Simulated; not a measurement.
# Mg2GaOsC6N6: from a guess to a relaxed structure, part 4 of 4

Aim: relax a trial structure of Mg2GaOsC6N6 and see where it ends.

DFT PBE, scalar-relativistic, plane waves, PAW.

**5. Changed: hubbard.sites [{species: Os, l: d, u_eff: 8.0}], hubbard.double_counting fll**

Contents of input.yaml:

```yaml
crystal:
  lattice:
    - [0.0, 5.3117351401, 5.3117351401]
    - [5.3117351401, 0.0, 5.3117351401]
    - [5.3117351401, 5.3117351401, 0.0]
  atoms:
    - { symbol: Mg, position: [0.25, 0.25, 0.25], spin: 0.35 }
    - { symbol: Mg, position: [0.75, 0.75, 0.75], spin: 0.35 }
    - { symbol: Ga, position: [0.0, 0.0, 0.0] }
    - { symbol: Os, position: [0.5, 0.5, 0.5] }
    - { symbol: C, position: [0.7982411798, 0.2017588202, 0.2017588202] }
    - { symbol: C, position: [0.2017588202, 0.7982411798, 0.2017588202] }
    - { symbol: C, position: [0.2017588202, 0.2017588202, 0.7982411798] }
    - { symbol: C, position: [0.2017588202, 0.7982411798, 0.7982411798] }
    - { symbol: C, position: [0.7982411798, 0.2017588202, 0.7982411798] }
    - { symbol: C, position: [0.7982411798, 0.7982411798, 0.2017588202] }
    - { symbol: "N", position: [0.6878677099, 0.3121322901, 0.3121322901] }
    - { symbol: "N", position: [0.3121322901, 0.6878677099, 0.3121322901] }
    - { symbol: "N", position: [0.3121322901, 0.3121322901, 0.6878677099] }
    - { symbol: "N", position: [0.3121322901, 0.6878677099, 0.6878677099] }
    - { symbol: "N", position: [0.6878677099, 0.3121322901, 0.6878677099] }
    - { symbol: "N", position: [0.6878677099, 0.6878677099, 0.3121322901] }
basis:
  ecutwfc: 420
kpoints:
  mp_grid: { grid: [6, 6, 6] }
hamiltonian:
  xc: pbe
  hubbard: { sites: [{ species: Os, l: d, u_eff: 8.0 }], double_counting: fll }
scf:
  occupations: { method: gaussian, width: 0.1 }
output:
  forces: true
  eigenvalues: true
  stress: true
magnetization:
  spin_polarized: true
```

Launch:

```bash
$ dft run input.yaml --threads 1 --pin off --max-ram 2560MiB --backend cpu --events-out ev --progress --plain --runs-dir out
```

Standard output:

```text
Warning: RAYON_NUM_THREADS=1 ignored (pool sized by the plan → 1); use --threads N
Mg: projections on atomic orbitals take those of the free atom [He] 2s2 2p6 3s2, of charge +0.00 (hamiltonian.pseudopotentials.projection_atoms); the dataset's partial waves leave at most 2.0e-8 of an orbital's norm unspanned inside its sphere
Ga: projections on atomic orbitals take those of the free atom [Ar] 3d10 4s2 4p1, of charge +0.00 (hamiltonian.pseudopotentials.projection_atoms); the dataset's partial waves leave at most 1.1e-6 of an orbital's norm unspanned inside its sphere
Os: projections on atomic orbitals take those of the free atom [Kr 4d10 4f14] 5s2 5p6 5d6 6s2, of charge +0.00 (hamiltonian.pseudopotentials.projection_atoms); the dataset's partial waves leave at most 7.8e-5 of an orbital's norm unspanned inside its sphere
C: projections on atomic orbitals take those of the free atom [He] 2s2 2p2, of charge +0.00 (hamiltonian.pseudopotentials.projection_atoms); the dataset's partial waves leave at most 3.7e-9 of an orbital's norm unspanned inside its sphere
N: projections on atomic orbitals take those of the free atom [He] 2s2 2p3, of charge +0.00 (hamiltonian.pseudopotentials.projection_atoms); the dataset's partial waves leave at most 9.3e-9 of an orbital's norm unspanned inside its sphere
Engine: dft, x86_64-unknown-linux-gnu
Pseudopotentials: kind: paw
Pseudopotential: Mg, paw, valence charge 10, recommended cutoff 420 eV (normal), Mg.paw
Pseudopotential: Ga, paw, valence charge 13, recommended cutoff 420 eV (normal), Ga.paw
Pseudopotential: Os, paw, valence charge 16, recommended cutoff 420 eV (normal), Os.paw
Pseudopotential: C, paw, valence charge 4, recommended cutoff 420 eV (normal), C.paw
Pseudopotential: N, paw, valence charge 5, recommended cutoff 420 eV (normal), N.paw
Functional definition: PBE
  parameter kappa = 0.804
  parameter beta = 0.06672455060314922
  exchange = pbe_x(kappa = kappa, mu = beta*pi^2/3)
  correlation = pbe_c(beta = beta)
Crystal: 16 atoms, lattice volume = 299.736 Å³
Basis set: ecut = 420 eV, 5961 PW (Γ), exchange–correlation on 108×108×108 points (8 copies of the dense FFT grid, shifted against one another)
Bands: 68, of which v1, the nominal top of the filled ones, is band 52 counted from 1 (51 counted from 0)
Symmetry: 48 space group operations
Space group: Fm-3m (ITA 225), of the structure as read, at distance tolerance 6.7e-5 Å
Magnetic group: BNS 225.116 (UNI 1618), of the structure as read, at distance tolerance 6.7e-5 Å
k-points: 16 of 216
Non-local potential: Mg, projectors of the file, l = 0: 3, l = 1: 2, l = 2: 1
Non-local potential: Ga, projectors of the file, l = 0: 2, l = 1: 2, l = 2: 3, l = 3: 1
Non-local potential: Os, projectors of the file, l = 0: 3, l = 1: 2, l = 2: 2, l = 3: 1
Non-local potential: C, projectors of the file, l = 0: 2, l = 1: 2, l = 2: 1
Non-local potential: N, projectors of the file, l = 0: 2, l = 1: 2, l = 2: 1
PAW form: soft (Blöchl's): semilocal exchange-correlation on the pseudo side does not see the compensation charge
PAW one-centre angular grid: Mg, 110 points (default); XC on 64 Gauss nodes
PAW one-centre angular grid: Ga, 590 points (default); XC on 64 Gauss nodes
PAW one-centre angular grid: Os, 590 points (default); XC on 64 Gauss nodes
PAW one-centre angular grid: C, 110 points (default); XC on 64 Gauss nodes
PAW one-centre angular grid: N, 110 points (default); XC on 64 Gauss nodes
Starting moments: Σ|m| = 0.7 μB on 2 of 16 sites
Initial wavefunctions: pseudopotential atomic-orbital guess
Functional: x = pbe(κ = 0.804, μ = 0.2195149727645171), c = pbe(β = 0.06672455060314922)
SCF iter   1: F=—  HF=-22817.996940 eV  |F-HF|=—  |Δ(HF+E_count)|=         —  Δρ=5.71e-2 (↑5.09e-2 ↓5.71e-2)  dr2=5.30e1  dr2_m=5.00e-1  M=0.452 μB ∫|m|=0.453 μB  β_m=0.30  ethr=3.10e-3  ⟨swp⟩=6.2  Hψ=9154  notcnv=0
preconditioner: auto → Kerker (q_TF=auto, 2.283 Å⁻¹)  [metal: Δε(μ)=0.006 eV  Ē_g=8.882 eV  σ=0.100 eV  W_gap=0.03  n_scr=58 (ndim 8)  ℏωp=16.2 eV  f_vac=0.042  D(μ)=10.64/eV (n_scr^D=64)]
spin=Collinear: Kerker preconditioning applied to the charge; magnetization (m = ρ↑ − ρ↓) channel mixes plain (no charge-response kernel on spin).
SCF iter   2: F=—  HF=-22812.193519 eV  |F-HF|=—  |Δ(HF+E_count)|=    5.80e0  Δρ=3.59e-2 (↑3.12e-2 ↓3.59e-2)  dr2=1.46e1  dr2_m=2.44e-1  M=0.597 μB ∫|m|=0.598 μB  β_m=0.30  ethr=3.10e-3  ⟨swp⟩=2.5  Hψ=4016  notcnv=0  defer=331
SCF iter   3: F=—  HF=-22809.869473 eV  |F-HF|=—  |Δ(HF+E_count)|=    2.32e0  Δρ=1.84e-2 (↑1.59e-2 ↓1.84e-2)  dr2=3.15e0  dr2_m=1.24e-1  M=0.745 μB ∫|m|=0.746 μB  β_m=1.00  ethr=3.10e-3  ⟨swp⟩=2.8  Hψ=4112  notcnv=0  defer=322
SCF iter   4: F=—  HF=-22809.341969 eV  |F-HF|=—  |Δ(HF+E_count)|=   5.28e-1  Δρ=5.24e-3 (↑5.24e-3 ↓5.16e-3)  dr2=6.13e-1  dr2_m=2.07e-3  M=0.995 μB ∫|m|=0.999 μB  β_m=1.00  ethr=3.06e-3  ⟨swp⟩=2.4  Hψ=3942  notcnv=0  defer=323
SCF iter   5: F=—  HF=-22809.607036 eV  |F-HF|=—  |Δ(HF+E_count)|=   2.65e-1  Δρ=3.16e-3 (↑3.16e-3 ↓3.10e-3)  dr2=2.32e-1  dr2_m=9.00e-5  M=1.000 μB ∫|m|=1.011 μB  β_m=1.00  ethr=5.95e-4  ⟨swp⟩=2.1  Hψ=2959  notcnv=0  defer=323
SCF iter   6: F=—  HF=-22809.780767 eV  |F-HF|=—  |Δ(HF+E_count)|=   1.74e-1  Δρ=2.09e-3 (↑2.09e-3 ↓2.08e-3)  dr2=6.57e-2  dr2_m=1.37e-5  M=1.000 μB ∫|m|=1.012 μB  β_m=0.30  ethr=2.26e-4  ⟨swp⟩=2.1  Hψ=2970  notcnv=0  defer=323
Mixer restart at iter 6: flushing history
spin-set hold released at iteration 6 (site moments contracting): the magnetisation degrees of freedom join the quasi-Newton model from the next iteration; the mixer history was flushed
SCF iter   7: F=—  HF=-22809.890753 eV  |F-HF|=—  |Δ(HF+E_count)|=   1.10e-1  Δρ=1.35e-3 (↑1.35e-3 ↓1.33e-3)  dr2=3.03e-2  dr2_m=1.68e-5  M=1.000 μB ∫|m|=1.012 μB  β_m=0.65  ethr=6.38e-5  ⟨swp⟩=1.3  Hψ=2561  notcnv=0  defer=312
SCF iter   8: F=—  HF=-22810.049827 eV  |F-HF|=—  |Δ(HF+E_count)|=   1.59e-1  Δρ=7.49e-4 (↑7.16e-4 ↓7.49e-4)  dr2=1.17e-2  dr2_m=4.53e-6  M=1.000 μB ∫|m|=1.012 μB  β_m=0.71  ethr=2.94e-5  ⟨swp⟩=3.0  Hψ=3188  notcnv=0  defer=312
SCF iter   9: F=—  HF=-22810.052698 eV  |F-HF|=—  |Δ(HF+E_count)|=   2.87e-3  Δρ=4.52e-4 (↑4.52e-4 ↓4.39e-4)  dr2=5.36e-3  dr2_m=5.71e-7  M=1.000 μB ∫|m|=1.012 μB  β_m=0.84  ethr=1.13e-5  ⟨swp⟩=2.1  Hψ=3402  notcnv=0  defer=310
SCF iter  10: F=—  HF=-22810.053430 eV  |F-HF|=—  |Δ(HF+E_count)|=   7.32e-4  Δρ=3.21e-4 (↑3.21e-4 ↓3.20e-4)  dr2=2.86e-3  dr2_m=5.22e-8  M=1.000 μB ∫|m|=1.012 μB  β_m=0.89  ethr=5.20e-6  ⟨swp⟩=2.0  Hψ=3128  notcnv=0  defer=310
SCF iter  11: F=—  HF=-22810.053798 eV  |F-HF|=—  |Δ(HF+E_count)|=   3.68e-4  Δρ=1.02e-4 (↑1.02e-4 ↓1.00e-4)  dr2=3.55e-4  dr2_m=6.72e-8  M=1.000 μB ∫|m|=1.012 μB  β_m=0.95  ethr=2.78e-6  ⟨swp⟩=2.0  Hψ=2524  notcnv=0  defer=310
SCF iter  12: F=—  HF=-22810.053923 eV  |F-HF|=—  |Δ(HF+E_count)|=   1.24e-4  Δρ=2.41e-5 (↑2.41e-5 ↓2.33e-5)  dr2=6.63e-6  dr2_m=1.26e-8  M=1.000 μB ∫|m|=1.012 μB  β_m=0.96  ethr=3.45e-7  ⟨swp⟩=2.1  Hψ=2796  notcnv=0  defer=310
SCF iter  13: F=—  HF=-22810.053838 eV  |F-HF|=—  |Δ(HF+E_count)|=   8.47e-5  Δρ=1.52e-5 (↑1.51e-5 ↓1.52e-5)  dr2=2.05e-6  dr2_m=1.81e-9  M=1.000 μB ∫|m|=1.012 μB  β_m=0.76  ethr=6.43e-9  ⟨swp⟩=2.0  Hψ=2963  notcnv=0  defer=310
SCF iter  14: F=—  HF=-22810.053836 eV  |F-HF|=—  |Δ(HF+E_count)|=   2.11e-6  Δρ=5.30e-6 (↑5.10e-6 ↓5.30e-6)  dr2=4.88e-7  dr2_m=7.95e-10  M=1.000 μB ∫|m|=1.012 μB  β_m=0.88  ethr=1.99e-9  ⟨swp⟩=2.0  Hψ=2966  notcnv=0  defer=310
iter 15 met the thresholds in force, and the SCF goes on: an eigenvalue changes by 0.99 meV, over its tolerance of 0.50 meV (output.eigenvalues, Limitations)
SCF iter  15: F=-22810.053836 eV  HF=-22810.053836 eV  |F-HF|=5.09e-9  |Δ(HF+E_count)|=   4.69e-7  Δρ=1.69e-6 (↑1.68e-6 ↓1.69e-6)  dr2=6.76e-8  dr2_m=4.44e-11  M=1.000 μB ∫|m|=1.012 μB  β_m=0.93  ethr=9.71e-11  ⟨swp⟩=10.4  Hψ=11510  notcnv=0
SCF iter  16: F=-22810.053836 eV  HF=-22810.053836 eV  |F-HF|=4.95e-9  |Δ(HF+E_count)|=   2.46e-8  Δρ=6.17e-7 (↑5.90e-7 ↓6.17e-7)  dr2=1.13e-8  dr2_m=8.87e-12  M=1.000 μB ∫|m|=1.012 μB  ethr=6.56e-11  ⟨swp⟩=1.3  Hψ=5983  notcnv=0
SCF 1 converged in 16 iterations: F = -22810.053836 eV  dr2 = 1.13e-8
SCF converged after 16 iterations
an eigenvalue changed by more than its tolerance at an iteration that met the thresholds in force, so the SCF went on 1 time: the last check found none over its tolerance
Magnetization: 1.0000 μB (52.0000 up, 51.0000 down)
Absolute magnetization: 1.0115 μB (∫|ρ↑−ρ↓|, with the PAW one-centre terms)
Spin contamination: 0.0014 ħ² per cell (⟨S²⟩ above its minimum at these occupations)
Per-site moments (μB) at R_I (Å): [(0.334427763236306, 1.563691135017739), (0.334427763236306, 1.563691135017739), (-0.0007243001068815755, 0.8841437674422025), (0.009456424783946529, 0.8232704010019027), (0.0010297807111333149, 0.4836765768471447), (0.0010297807111333327, 0.4836765768471447), (0.0010297807111332362, 0.4836765768471447), (0.0010297807111333223, 0.483676576847144), (0.001029780711133312, 0.483676576847144), (0.0010297807111332897, 0.483676576847144), (0.005192781719339767, 0.4836765768471447), (0.005192781719339759, 0.4836765768471447), (0.005192781719339786, 0.4836765768471447), (0.005192781719339757, 0.483676576847144), (0.0051927817193397575, 0.483676576847144), (0.005192781719339755, 0.483676576847144)]
Free energy (F): -22810.053836 eV
Harris-Foulkes:  -22810.053836 eV  (|F-HF|=4.95e-9)
Internal energy: -22810.030716 eV  (E = F + TS)
E sigma→0 (E₀):  -22810.042276 eV
Entropy (-TS):   -0.023121 eV (-1.445 meV/atom)
Fermi energy:    3.437433 eV
--- Per-component energies (eV) ---
  E_band       = -1590.713893
  E_kinetic    = 2115.485448
  E_local      = -12251.859359  (includes V_loc(G=0)·N_el)
  E_nonlocal   = 1079.325978
  E_hartree    = 4767.493163
  E_xc         = -1016.989953
  E_vxc        = -1197.057270  (∫ρ·V_xc dr)
  E_hubbard    = 5.640727  (on-site DFT+U / exact-exchange correction)
  E_vhub       = -15.508685  (the Hubbard potential's part of the band-sum identity)
  E_paw        = -12958.692674  (= ΣΔE_a)
  E_vpaw       = -856.084917  (= ΣTr[D̂ρ^β])
  E_aug_tail   = 0.000422  (compensation charges beyond the density's cutoff)
  E_ewald      = -4550.434469
  E_smearing   = -0.023121  (= −TS)
  E_closure    = 0.000000  (closes the sum)
  Σ components = -22810.053836   (vs F -22810.053836, Δ=0.00e0)
--- Forces (eV/Å), atoms counted from 1 ---
  atom   1  Mg     0.00000000    -0.00000000    -0.00000000
  atom   2  Mg     0.00000000    -0.00000000     0.00000000
  atom   3  Ga    -0.00000000     0.00000000    -0.00000000
  atom   4  Os     0.00000000    -0.00000000     0.00000000
  atom   5  C      0.58076809    -0.00000000    -0.00000000
  atom   6  C     -0.00000000     0.58076809     0.00000000
  atom   7  C      0.00000000    -0.00000000     0.58076809
  atom   8  C     -0.58076809     0.00000000    -0.00000000
  atom   9  C     -0.00000000    -0.58076809     0.00000000
  atom  10  C     -0.00000000     0.00000000    -0.58076809
  atom  11  N     -2.00283769    -0.00000000    -0.00000000
  atom  12  N      0.00000000    -2.00283769    -0.00000000
  atom  13  N      0.00000000     0.00000000    -2.00283769
  atom  14  N      2.00283769     0.00000000     0.00000000
  atom  15  N     -0.00000000     2.00283769    -0.00000000
  atom  16  N      0.00000000    -0.00000000     2.00283769
  max |Σ_I F_I| component: 4.44e-16 eV/Å
--- Stress (GPa, compression-positive) ---
        2.307689       0.000000       0.000000
        0.000000       2.307689       0.000000
        0.000000       0.000000       2.307689
  P = ⅓ Tr σ = 2.3077 GPa (23.077 kbar)
--- Band table (eV; the first three rows and the last of 32) ---
  k-point 0 ↑: bands = ["-81.5666", "-73.2237", "-73.2237", "-41.1559", "-41.1559", "-41.1559", "-39.9899", "-39.9899", "-39.9899", "-39.9899", "-39.9899", "-39.9899", "-15.4706", "-15.1340", "-15.1340", "-15.1340", "-15.1068", "-15.1068", "-11.6746", "-11.6746", "-11.5138", "-11.5138", "-11.5138", "-7.3384", "-5.3622", "-5.1742", "-5.1742", "-4.5826", "-4.5826", "-4.5826", "-3.3828", "-3.3828", "-3.3828", "-1.9559", "-1.9559", "-1.9559", "-1.2710", "-1.2710", "-1.2710", "-1.1731", "-1.1731", "-1.1731", "-0.6378", "-0.6378", "-0.6378", "0.0007", "0.0007", "0.5835", "0.5835", "0.5835", "2.0757", "2.8091", "6.2236", "6.2236", "6.2236", "6.3666", "6.3666", "6.3666", "7.3569", "7.3569", "7.3569", "7.4280", "7.4280", "7.4280", "7.5795", "7.9068", "7.9068", "7.9068"]
  k-point 1 ↑: bands = ["-81.5666", "-73.2237", "-73.2237", "-41.1559", "-41.1559", "-41.1559", "-39.9899", "-39.9899", "-39.9899", "-39.9899", "-39.9899", "-39.9899", "-15.4609", "-15.1451", "-15.1322", "-15.1322", "-15.1087", "-15.1087", "-11.6745", "-11.6745", "-11.5138", "-11.5138", "-11.5138", "-7.2586", "-5.6853", "-5.2473", "-5.2473", "-4.4464", "-4.4464", "-4.2572", "-3.3787", "-3.3610", "-3.3610", "-2.1023", "-2.1023", "-2.0409", "-1.3789", "-1.3303", "-1.3303", "-1.2036", "-1.2036", "-1.1454", "-0.6720", "-0.6393", "-0.6393", "0.0867", "0.0867", "0.6878", "0.7047", "0.7047", "2.2081", "2.8741", "5.9076", "6.0104", "6.0104", "6.4169", "6.4549", "6.4549", "7.2829", "7.2829", "7.3030", "7.4097", "7.4447", "7.6010", "7.6010", "7.7132", "7.7132", "8.0334"]
  k-point 2 ↑: bands = ["-81.5666", "-73.2237", "-73.2237", "-41.1559", "-41.1559", "-41.1559", "-39.9899", "-39.9899", "-39.9899", "-39.9899", "-39.9899", "-39.9899", "-15.4395", "-15.1699", "-15.1274", "-15.1274", "-15.1138", "-15.1138", "-11.6743", "-11.6743", "-11.5138", "-11.5138", "-11.5138", "-7.0286", "-6.1869", "-5.3495", "-5.3495", "-4.1916", "-4.1916", "-3.7695", "-3.3767", "-3.3222", "-3.3222", "-2.3832", "-2.3832", "-2.2680", "-1.5575", "-1.5165", "-1.5165", "-1.1706", "-1.1706", "-1.0735", "-0.7575", "-0.6675", "-0.6675", "0.2471", "0.2471", "0.8772", "0.9276", "0.9276", "2.5334", "2.9655", "5.5012", "5.6951", "5.6951", "6.2967", "6.5702", "6.5702", "6.8273", "7.2991", "7.2991", "7.4066", "7.4066", "7.4464", "7.6732", "7.9034", "7.9034", "8.1550"]
  k-point 15 ↓: bands = ["-81.5594", "-73.1589", "-73.1589", "-41.1471", "-41.1471", "-41.1471", "-39.9221", "-39.9221", "-39.9221", "-39.9221", "-39.9221", "-39.9221", "-15.4030", "-15.1555", "-15.1215", "-15.1206", "-15.1068", "-15.0942", "-11.6771", "-11.6747", "-11.5143", "-11.5143", "-11.5143", "-6.8780", "-6.4332", "-5.2787", "-4.7829", "-4.4890", "-4.4534", "-3.8955", "-3.3422", "-3.2476", "-3.1696", "-2.5850", "-2.5559", "-2.4014", "-1.3631", "-1.3366", "-1.3052", "-1.1822", "-1.0443", "-0.9480", "-0.9269", "-0.6572", "-0.6191", "-0.0208", "0.1806", "0.7950", "1.1550", "1.2934", "3.4635", "3.6010", "5.7531", "5.8994", "6.0495", "6.0886", "6.2296", "6.6294", "6.6434", "6.9580", "7.1249", "7.3929", "7.5824", "7.6006", "7.7521", "7.9205", "7.9526", "8.1933"]
Occupation matrices written to <dir>
```

Wall time 2.5 min (1 thread of Intel Xeon at 2.50GHz (Skylake/Cascade Lake), shared host); peak memory 1.1 GiB.

| run | ending | energy change | pressure (GPa) | gap (eV) | abs. moment (μB) | force (eV/Å) | cycles | time |
| --- | --- | --- | --- | --- | --- | --- | --- | --- |
| step 4 | converged | 0 | 0.0 | 0.00 | 1.01 | 0.01 | - | 5 min |
| variant | converged | +403.6 meV/atom (Hubbard term changed: no physical gain or loss) | 2.3 | 0.00 | 1.01 | 2.00 | 16 | 2.5 min |

Changing the Hubbard U and double counting of the Hubbard term moves the energy by +403.6 meV/atom, and the pressure goes from 0.0 to 2.3 GPa and the largest force goes from 0.01 to 2.00 eV/Å. The U term adds an energy of its own, so the shift says nothing about which run is better.

**6. Results**

This closing draws on all 4 parts. Changes of volume or cell count from the first structure of part 1.

```
                                                              quantity                                                                         value
                                symmetry at the end (tolerance 0.05 Å)                                                   space group Fm-3m (No. 225)
                                                     conventional cell  a = 10.623 Å, b = 10.623 Å, c = 10.623 Å, α = 90.00°, β = 90.00°, γ = 90.00°
                                                                volume                                                                 18.73 Å³/atom
energy over the elements (uncorrected; H, N, O, F and Cl as molecules)                                                                 +0.53 eV/atom
                                                       gap on the mesh                                                                  none (metal)
                                                          total moment                                                                  1.00 μB/cell
```

What this shows: The space group Fm-3m (No. 225) is kept, and the volume per atom grows by 16.3 % from the first guess. The formation energy is positive, so the separate elements lie lower. No finished test with a distortion of lower symmetry is shown, so the end may be a saddle point. Spin-orbit coupling is left out for Os. Other magnetic orders were not searched.
